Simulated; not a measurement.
# BPt2: a trial structure relaxed, part 2 of 2

Aim: relax BPt2 from this start, cadmium chloride type (R-3m, No. 166), and see where it ends.

DFT PBE, scalar-relativistic, plane waves, PAW. The steps go on from the part before.

### 4 Relaxing cell and atoms

File input.yaml:

```yaml
crystal:
  lattice:
    - [1.7172843046, 0.9914745556, 3.9099491226]
    - [-1.7172843046, 0.9914745556, 3.9099491226]
    - [0.0, -1.9829491111, 3.9099491226]
  atoms:
    - { symbol: B, position: [0.0, 0.0, 0.0] }
    - { symbol: Pt, position: [0.7495759428, 0.7495759428, 0.7495759428] }
    - { symbol: Pt, position: [0.2504240572, 0.2504240572, 0.2504240572] }
basis:
  ecutwfc: 420
kpoints:
  mp_grid: { grid: [18, 18, 18] }
hamiltonian:
  xc: pbe
scf:
  occupations: { method: gaussian, width: 0.1 }
output:
  forces: true
  stress: true
  eigenvalues: true
relax:
  adjacent_minimum: "off"
  f_tol: 0.01
  max_steps: 80
  cell: { stress_tol: 0.05 }
```

On the command line:

```console
> dft run input.yaml --threads 1 --pin off --max-ram 2560MiB --backend cpu --events-out ev --progress --plain --runs-dir out
```

Standard output:

```text
Warning: RAYON_NUM_THREADS=1 ignored (pool sized by the plan → 1); use --threads N
Engine: dft, aarch64-unknown-linux-gnu
Pseudopotentials: kind: paw
Pseudopotential: B, paw, valence charge 3, recommended cutoff 420 eV (normal), B.paw
Pseudopotential: Pt, paw, valence charge 18, recommended cutoff 420 eV (normal), Pt.paw
Functional definition: PBE
  parameter kappa = 0.804
  parameter beta = 0.06672455060314922
  exchange = pbe_x(kappa = kappa, mu = beta*pi^2/3)
  correlation = pbe_c(beta = beta)
Crystal: 3 atoms, lattice volume = 39.944 Å³
Basis set: ecut = 420 eV, 781 PW (Γ), exchange–correlation on 60×60×60 points (8 copies of the dense FFT grid, shifted against one another)
Bands: 24, of which v1, the nominal top of the filled ones, is band 20 counted from 1 (19 counted from 0)
Symmetry: 12 space group operations
Space group: R-3m (ITA 166), of the structure as read, at distance tolerance 3.4e-5 Å
k-points: 580 of 5832
Non-local potential: B, projectors of the file, l = 0: 2, l = 1: 2, l = 2: 1
Non-local potential: Pt, projectors of the file, l = 0: 3, l = 1: 2, l = 2: 2, l = 3: 1
PAW form: soft (Blöchl's): semilocal exchange-correlation on the pseudo side does not see the compensation charge
PAW one-centre angular grid: B, 110 points (default); XC on 64 Gauss nodes
PAW one-centre angular grid: Pt, 590 points (default); XC on 64 Gauss nodes
Initial density: superposition of atomic densities (neutral atoms: chi_scale 0, normalization atom), corrected by the library's trained network
Initial wavefunctions: pseudopotential atomic-orbital guess
Functional: x = pbe(κ = 0.804, μ = 0.2195149727645171), c = pbe(β = 0.06672455060314922)
SCF iter   1: F=—  HF=-25202.610869 eV  |F-HF|=—  |Δ(HF+E_count)|=         —  Δρ=6.25e-3  dr2=1.02e-2  ethr=1.77e-3  ⟨swp⟩=5.8  Hψ=55478  notcnv=0
preconditioner: auto → Kerker (q_TF=auto, 2.717 Å⁻¹)  [metal: Δε(μ)=0.002 eV  Ē_g=8.708 eV  σ=0.100 eV  W_gap=0.01  n_scr=14 (ndim 8)  ℏωp=28.2 eV  f_vac=0.000  D(μ)=0.81/eV (n_scr^D=2)]
SCF iter   2: F=—  HF=-25202.610689 eV  |F-HF|=—  |Δ(HF+E_count)|=   1.80e-4  Δρ=3.13e-3  dr2=2.11e-3  ethr=2.61e-5  ⟨swp⟩=1.8  Hψ=22064  notcnv=0
SCF iter   3: F=—  HF=-25202.610528 eV  |F-HF|=—  |Δ(HF+E_count)|=   1.61e-4  Δρ=6.85e-4  dr2=1.49e-4  ethr=5.42e-6  ⟨swp⟩=2.5  Hψ=20446  notcnv=0
SCF iter   4: F=—  HF=-25202.610514 eV  |F-HF|=—  |Δ(HF+E_count)|=   1.39e-5  Δρ=1.40e-4  dr2=8.68e-6  ethr=3.82e-7  ⟨swp⟩=2.3  Hψ=19745  notcnv=0
SCF iter   5: F=—  HF=-25202.610520 eV  |F-HF|=—  |Δ(HF+E_count)|=   5.46e-6  Δρ=3.13e-5  dr2=4.77e-7  ethr=2.22e-8  ⟨swp⟩=2.0  Hψ=19668  notcnv=0
SCF iter   6: F=-25202.610520 eV  HF=-25202.610520 eV  |F-HF|=1.05e-8  |Δ(HF+E_count)|=   5.09e-9  Δρ=8.98e-6  dr2=3.17e-8  ethr=2.56e-10  ⟨swp⟩=5.6  Hψ=53529  notcnv=0
SCF 1 converged in 6 iterations: F = -25202.610520 eV  dr2 = 3.17e-8
relax step   1: F+E_penalty+E_count = -25202.61051958 eV  Δ(F+E_penalty+E_count) = +0.000e0 eV  max|allowed force component| = 1.643e-2 eV/Å  Δτ_max = 0.0000 Å  P = -0.104 GPa  Ω = 39.944 Å³  (6 SCF iters, dr2 threshold 1.00e-7 eV, accepted)
Crystal: 3 atoms, lattice volume = 39.837 Å³
Initial density: handed on by an earlier stage of this run
Initial wavefunctions: those handed on with the density
iter 1 solved again at ethr=2.84e-7 eV; its pass at ethr=3.10e-3 eV (dr2=1.11e-4 eV) is discarded
SCF iter   1: F=—  HF=-25202.611219 eV  |F-HF|=—  |Δ(HF+E_count)|=         —  Δρ=7.58e-4  dr2=8.78e-5  ethr=2.84e-7  ⟨swp⟩=2.5  Hψ=79191  notcnv=0
preconditioner: auto → Kerker (q_TF=auto, 2.719 Å⁻¹)  [metal: Δε(μ)=0.014 eV  Ē_g=8.715 eV  σ=0.100 eV  W_gap=0.08  n_scr=14 (ndim 8)  ℏωp=28.2 eV  f_vac=0.000  D(μ)=0.79/eV (n_scr^D=2)]
SCF iter   2: F=—  HF=-25202.611211 eV  |F-HF|=—  |Δ(HF+E_count)|=   7.89e-6  Δρ=4.06e-4  dr2=2.31e-5  ethr=2.25e-7  ⟨swp⟩=1.0  Hψ=13920  notcnv=0
SCF iter   3: F=—  HF=-25202.611210 eV  |F-HF|=—  |Δ(HF+E_count)|=   1.58e-6  Δρ=5.90e-5  dr2=8.46e-7  ethr=5.92e-8  ⟨swp⟩=2.5  Hψ=20410  notcnv=0
SCF iter   4: F=-25202.611210 eV  HF=-25202.611210 eV  |F-HF|=1.76e-8  |Δ(HF+E_count)|=   1.51e-7  Δρ=1.63e-5  dr2=8.73e-8  ethr=7.69e-10  ⟨swp⟩=4.5  Hψ=49189  notcnv=0
SCF 2 converged in 4 iterations: F = -25202.611210 eV  dr2 = 8.73e-8
relax step   2: F+E_penalty+E_count = -25202.61120982 eV  Δ(F+E_penalty+E_count) = -6.902e-4 eV  max|allowed force component| = 2.019e-2 eV/Å  Δτ_max = 0.0016 Å  P = +0.424 GPa  Ω = 39.837 Å³  energy of the carried Pulay correction = +7.855e-5 eV  (4 SCF iters, dr2 threshold 3.00e-7 eV, accepted)
Crystal: 3 atoms, lattice volume = 40.021 Å³
Basis set: ecut = 420 eV, 775 PW (Γ), exchange–correlation on 60×60×60 points (8 copies of the dense FFT grid, shifted against one another)
iter 1 solved again at ethr=2.35e-6 eV; its pass at ethr=3.10e-3 eV (dr2=9.16e-4 eV) is discarded
SCF iter   1: F=—  HF=-25202.611237 eV  |F-HF|=—  |Δ(HF+E_count)|=         —  Δρ=1.56e-3  dr2=1.03e-3  ethr=2.35e-6  ⟨swp⟩=2.1  Hψ=79209  notcnv=0
preconditioner: auto → Kerker (q_TF=auto, 2.717 Å⁻¹)  [metal: Δε(μ)=0.013 eV  Ē_g=8.689 eV  σ=0.100 eV  W_gap=0.07  n_scr=14 (ndim 8)  ℏωp=28.1 eV  f_vac=0.000  D(μ)=0.78/eV (n_scr^D=2)]
SCF iter   2: F=—  HF=-25202.611023 eV  |F-HF|=—  |Δ(HF+E_count)|=   2.14e-4  Δρ=7.54e-4  dr2=1.93e-4  ethr=2.35e-6  ⟨swp⟩=1.3  Hψ=15228  notcnv=0
SCF iter   3: F=—  HF=-25202.610985 eV  |F-HF|=—  |Δ(HF+E_count)|=   3.85e-5  Δρ=1.65e-4  dr2=9.04e-6  ethr=4.94e-7  ⟨swp⟩=1.9  Hψ=17754  notcnv=0
SCF iter   4: F=—  HF=-25202.610984 eV  |F-HF|=—  |Δ(HF+E_count)|=   1.06e-6  Δρ=3.36e-5  dr2=3.12e-7  ethr=2.32e-8  ⟨swp⟩=2.2  Hψ=19931  notcnv=0
SCF iter   5: F=-25202.610984 eV  HF=-25202.610984 eV  |F-HF|=2.42e-9  |Δ(HF+E_count)|=   8.21e-8  Δρ=6.52e-6  dr2=1.60e-8  ethr=7.69e-10  ⟨swp⟩=4.9  Hψ=52242  notcnv=0
SCF 3 converged in 5 iterations: F = -25202.610984 eV  dr2 = 1.60e-8
relax step   3: F+E_penalty+E_count = -25202.61098384 eV  Δ(F+E_penalty+E_count) = +2.260e-4 eV  max|allowed force component| = 5.532e-2 eV/Å  Δτ_max = 0.0002 Å  P = -0.757 GPa  Ω = 40.021 Å³  energy of the carried Pulay correction = -5.679e-5 eV  (5 SCF iters, dr2 threshold 3.00e-7 eV, rejected (line search))
Crystal: 3 atoms, lattice volume = 39.907 Å³
iter 1 solved again at ethr=1.29e-6 eV; its pass at ethr=3.10e-3 eV (dr2=5.01e-4 eV) is discarded
SCF iter   1: F=—  HF=-25202.611654 eV  |F-HF|=—  |Δ(HF+E_count)|=         —  Δρ=9.95e-4  dr2=4.52e-4  ethr=1.29e-6  ⟨swp⟩=2.2  Hψ=75637  notcnv=0
preconditioner: auto → Kerker (q_TF=auto, 2.718 Å⁻¹)  [metal: Δε(μ)=0.007 eV  Ē_g=8.703 eV  σ=0.100 eV  W_gap=0.04  n_scr=14 (ndim 8)  ℏωp=28.2 eV  f_vac=0.000  D(μ)=0.78/eV (n_scr^D=2)]
SCF iter   2: F=—  HF=-25202.611557 eV  |F-HF|=—  |Δ(HF+E_count)|=   9.70e-5  Δρ=4.65e-4  dr2=7.94e-5  ethr=1.16e-6  ⟨swp⟩=1.3  Hψ=14976  notcnv=0
SCF iter   3: F=—  HF=-25202.611540 eV  |F-HF|=—  |Δ(HF+E_count)|=   1.71e-5  Δρ=1.08e-4  dr2=4.25e-6  ethr=2.04e-7  ⟨swp⟩=1.8  Hψ=17187  notcnv=0
SCF iter   4: F=—  HF=-25202.611539 eV  |F-HF|=—  |Δ(HF+E_count)|=   8.97e-7  Δρ=2.08e-5  dr2=1.18e-7  ethr=1.09e-8  ⟨swp⟩=2.1  Hψ=19551  notcnv=0
SCF iter   5: F=—  HF=-25202.611540 eV  |F-HF|=—  |Δ(HF+E_count)|=   7.31e-7  Δρ=4.60e-6  dr2=7.61e-9  ethr=3.04e-10  ⟨swp⟩=2.1  Hψ=20264  notcnv=0
SCF iter   6: F=—  HF=-25202.611540 eV  |F-HF|=—  |Δ(HF+E_count)|=   1.07e-9  Δρ=1.44e-6  dr2=1.04e-9  ethr=1.95e-11  ⟨swp⟩=2.0  Hψ=20619  notcnv=0
SCF iter   7: F=-25202.611540 eV  HF=-25202.611540 eV  |F-HF|=2.18e-11  |Δ(HF+E_count)|=  4.37e-11  Δρ=2.89e-7  dr2=2.95e-11  ethr=1.00e-12  ⟨swp⟩=5.0  Hψ=71765  notcnv=0
SCF 4 converged in 7 iterations: F = -25202.611540 eV  dr2 = 2.95e-11
relax step   4: F+E_penalty+E_count = -25202.61153969 eV  Δ(F+E_penalty+E_count) = -3.299e-4 eV  max|allowed force component| = 6.822e-3 eV/Å  Δτ_max = 0.0016 Å  P = +0.035 GPa  Ω = 39.907 Å³  energy of the carried Pulay correction = +2.658e-5 eV  (7 SCF iters, accepted)
Crystal: 3 atoms, lattice volume = 39.910 Å³
iter 1 solved again at ethr=3.27e-8 eV; its pass at ethr=3.10e-3 eV (dr2=1.27e-5 eV) is discarded
SCF iter   1: F=—  HF=-25202.611548 eV  |F-HF|=—  |Δ(HF+E_count)|=         —  Δρ=1.49e-4  dr2=5.03e-6  ethr=3.27e-8  ⟨swp⟩=3.0  Hψ=69413  notcnv=0
preconditioner: auto → Kerker (q_TF=auto, 2.718 Å⁻¹)  [metal: Δε(μ)=0.006 eV  Ē_g=8.708 eV  σ=0.100 eV  W_gap=0.04  n_scr=14 (ndim 8)  ℏωp=28.2 eV  f_vac=0.000  D(μ)=0.78/eV (n_scr^D=2)]
SCF iter   2: F=—  HF=-25202.611551 eV  |F-HF|=—  |Δ(HF+E_count)|=   3.22e-6  Δρ=7.81e-5  dr2=1.20e-6  ethr=1.29e-8  ⟨swp⟩=1.1  Hψ=14122  notcnv=0
SCF iter   3: F=—  HF=-25202.611551 eV  |F-HF|=—  |Δ(HF+E_count)|=   2.23e-7  Δρ=1.31e-5  dr2=5.62e-8  ethr=3.08e-9  ⟨swp⟩=2.3  Hψ=19731  notcnv=0
SCF iter   4: F=-25202.611551 eV  HF=-25202.611551 eV  |F-HF|=6.98e-10  |Δ(HF+E_count)|=   1.28e-9  Δρ=3.58e-6  dr2=3.19e-9  ethr=2.78e-11  ⟨swp⟩=4.4  Hψ=46194  notcnv=0
SCF 5 converged in 4 iterations: F = -25202.611551 eV  dr2 = 3.19e-9
relax step   5: F+E_penalty+E_count = -25202.61155064 eV  Δ(F+E_penalty+E_count) = -1.095e-5 eV  max|allowed force component| = 5.701e-5 eV/Å  Δτ_max = 0.0002 Å  P = +0.004 GPa  Ω = 39.910 Å³  energy of the carried Pulay correction = +2.485e-5 eV  (4 SCF iters, dr2 threshold 1.08e-8 eV, accepted)
Initial wavefunctions: pseudopotential atomic-orbital guess (no wavefunctions were taken with the density)
iter 1 solved again at ethr=4.72e-8 eV; its pass at ethr=3.10e-3 eV (dr2=1.84e-5 eV) is discarded
SCF iter   1: F=—  HF=-25202.611544 eV  |F-HF|=—  |Δ(HF+E_count)|=         —  Δρ=2.79e-5  dr2=4.65e-8  ethr=4.72e-8  ⟨swp⟩=3.7  Hψ=92192  notcnv=0
preconditioner: auto → Kerker (q_TF=auto, 2.718 Å⁻¹)  [metal: Δε(μ)=0.006 eV  Ē_g=8.707 eV  σ=0.100 eV  W_gap=0.04  n_scr=14 (ndim 8)  ℏωp=28.2 eV  f_vac=0.000  D(μ)=0.78/eV (n_scr^D=2)]
SCF iter   2: F=—  HF=-25202.611547 eV  |F-HF|=—  |Δ(HF+E_count)|=   3.68e-6  Δρ=1.43e-5  dr2=1.18e-8  ethr=1.19e-10  ⟨swp⟩=2.1  Hψ=24207  notcnv=0
SCF iter   3: F=—  HF=-25202.611547 eV  |F-HF|=—  |Δ(HF+E_count)|=   2.81e-8  Δρ=1.35e-6  dr2=3.55e-10  ethr=3.01e-11  ⟨swp⟩=2.1  Hψ=22497  notcnv=0
SCF iter   4: F=-25202.611547 eV  HF=-25202.611547 eV  |F-HF|=1.09e-11  |Δ(HF+E_count)|=  2.33e-10  Δρ=2.60e-7  dr2=1.99e-11  ethr=1.00e-12  ⟨swp⟩=4.5  Hψ=69786  notcnv=0
SCF 6 converged in 4 iterations: F = -25202.611547 eV  dr2 = 1.99e-11
relax step   6: F+E_penalty+E_count = -25202.61154722 eV  Δ(F+E_penalty+E_count) = +3.415e-6 eV  max|allowed force component| = 1.448e-5 eV/Å  Δτ_max = 0.0000 Å  P = +0.003 GPa  Ω = 39.910 Å³  stress off target by 7.23e-3 GPa  SCF on the basis re-selected at this cell (its energy is not comparable with the rows above)  (4 SCF iters)
basis re-selected at this cell: Δ(F+E_penalty+E_count) = +3.415e-6 eV, ΔP = -0.001 GPa vs the last step (what re-selecting the basis moved, of the pressure what is left beyond the Pulay correction that the steps carried, after the strain that the cell walked since its last selection, with what the two solves' SCF thresholds leave and, on support functions, any second-order correction that the steps lacked; it is no measure of the basis error at this ecutwfc). This SCF's stress stands 7.23e-3 GPa from its target on what of the cell is left free (relax.cell.stress_tol is 5.00e-2 GPa) and its largest allowed force component is 1.45e-5 eV/Å (relax.f_tol is 1.00e-2 eV/Å): within both
SCF converged after 4 iterations
Free energy (F): -25202.611547 eV
Harris-Foulkes:  -25202.611547 eV  (|F-HF|=1.09e-11)
Internal energy: -25202.607661 eV  (E = F + TS)
E sigma→0 (E₀):  -25202.609604 eV
Entropy (-TS):   -0.003887 eV (-1.296 meV/atom)
Fermi energy:    19.613557 eV
--- Per-component energies (eV) ---
  E_band       = -372.104299
  E_kinetic    = 1322.020810
  E_local      = -3540.499025  (includes V_loc(G=0)·N_el)
  E_nonlocal   = 410.294480
  E_hartree    = 1329.933286
  E_xc         = -555.777618
  E_vxc        = -643.997768  (∫ρ·V_xc dr)
  E_paw        = -18986.493886  (= ΣΔE_a)
  E_vpaw       = -579.789793  (= ΣTr[D̂ρ^β])
  E_aug_tail   = 0.000393  (compensation charges beyond the density's cutoff)
  E_ewald      = -5182.086100
  E_smearing   = -0.003887  (= −TS)
  E_closure    = -0.000000  (closes the sum)
  Σ components = -25202.611547   (vs F -25202.611547, Δ=0.00e0)
--- Forces (eV/Å), atoms counted from 1 ---
  atom   1  B      0.00000000     0.00000000    -0.00000000
  atom   2  Pt     0.00000000     0.00000000     0.00001448
  atom   3  Pt    -0.00000000    -0.00000000    -0.00001448
  max |Σ_I F_I| component: 2.31e-18 eV/Å
--- Stress (GPa, compression-positive) ---
        0.007235      -0.000000      -0.000000
       -0.000000       0.007235      -0.000000
       -0.000000      -0.000000      -0.004807
  P = ⅓ Tr σ = 0.0032 GPa (0.032 kbar)
--- Band table (eV; the first three rows and the last of 580) ---
  k-point 0: bands = ["-79.2961", "-79.2633", "-33.6476", "-33.6019", "-33.6019", "-33.4647", "-33.4647", "-33.3222", "7.7093", "12.2285", "12.9974", "12.9974", "13.8868", "13.8868", "17.5347", "17.5347", "17.6663", "19.3817", "19.3817", "19.8546", "22.9395", "24.8553", "24.8553", "26.2435"]
  k-point 1: bands = ["-79.2958", "-79.2635", "-33.6451", "-33.6018", "-33.6011", "-33.4666", "-33.4660", "-33.3247", "7.7679", "12.2742", "12.9663", "13.0221", "13.9012", "13.9254", "17.4650", "17.5310", "17.6589", "18.9768", "19.3180", "20.2677", "22.9611", "24.7300", "24.8296", "26.4312"]
  k-point 2: bands = ["-79.2950", "-79.2642", "-33.6377", "-33.6013", "-33.5988", "-33.4723", "-33.4698", "-33.3319", "7.9411", "12.4088", "12.8857", "13.0944", "13.9414", "14.0404", "17.2646", "17.5184", "17.6340", "18.4209", "19.1348", "20.8342", "23.0356", "24.4079", "24.7584", "26.8947"]
  k-point 579: bands = ["-79.2806", "-79.2788", "-33.5364", "-33.5364", "-33.5313", "-33.5313", "-33.4969", "-33.4786", "9.1637", "11.8798", "13.8229", "13.8229", "15.5780", "15.5780", "16.2152", "16.2290", "16.2290", "16.3508", "16.3508", "16.4635", "25.1317", "25.4880", "25.4880", "26.6034"]
--- Relaxed structure (5 steps of the walk, 4 accepted, 1 SCFs on fresh bases) ---
  F+E_penalty+E_count = -25202.61154722 eV   max|allowed force component| = 1.448e-5 eV/Å   (the final SCF, on the basis selected at the relaxed cell)
  cell:  # Å, volume = 39.9097 Å³
    - [1.725057804740176, 0.9959625879509081, 3.871512445348142]
    - [-1.725057804740176, 0.9959625879509081, 3.871512445348142]
    - [3.664655353783909e-33, -1.991925175852308, 3.871512445360879]
  atoms:
    - { symbol: B, position: [-6.1620703634400945e-21, -6.162070363440141e-21, -6.162070363330272e-21] }
    - { symbol: Pt, position: [0.7495919347161218, 0.7495919347161218, 0.7495919347161218] }
    - { symbol: Pt, position: [0.25040806528387827, 0.25040806528387827, 0.25040806528387827] }
```

Run time: 2.8 min. Hardware: 1 thread of Arm Neoverse V1, shared host; peak memory 0.69 GiB.

Relaxation path:

```csv
step,energy from step 1 (eV/cell),largest force component (eV/Å),pressure (GPa),volume (Å³)
1,0.0000,0.0164,-0.10,39.94
2,-0.0007,0.0202,0.42,39.84
3,-0.0005,0.0553,-0.76,40.02
4,-0.0010,0.0068,0.04,39.91
5,-0.0010,0.0001,0.00,39.91
6,-0.0010,0.0000,0.00,39.91
```

Step 1 is the start. Step 6 repeats the geometry before it on a plane-wave basis chosen anew for that cell, so its energy need not be comparable with the rows above. Step 3 was tried and not accepted.

Lengths and angles in the start's conventional setting:

|  | before | after | change |
| --- | --- | --- | --- |
| a (Å) | 3.435 | 3.450 | +0.5 % |
| b (Å) | 3.435 | 3.450 | +0.5 % |
| c (Å) | 11.730 | 11.615 | -1.0 % |
| volume (Å³/atom) | 13.31 | 13.30 | -0.1 % |
| shortest distance (Å) | 2.209 | 2.213 | +0.2 % |
| space group (0.01 Å) | R-3m | R-3m | same |

The run keeps the 12 symmetry operations of the start, so it could not have lowered the symmetry.

### 5 Results

The summary covers parts 1 to 2. Changes of volume or cell count from the first structure of part 1.

Formation energies count from the elements, computed with the same settings in runs not shown here.

| quantity | value |
| --- | --- |
| cell (conventional) | a = 3.450 Å, b = 3.450 Å, c = 11.615 Å, α = 90.00°, β = 90.00°, γ = 120.00° |
| space group | R-3m (No. 166) |
| volume | 13.30 Å³/atom |
| gap on the mesh | none (metal) |
| formation energy from the elements | -0.220 eV/atom |

What this shows: The space group stayed R-3m, and from the first guess the volume went from 13.05 to 13.30 Å³/atom. With -0.22 eV/atom it lies under the elements, which doesn't yet make it stable against other compounds of them. The runs treat Pt without spin-orbit coupling.
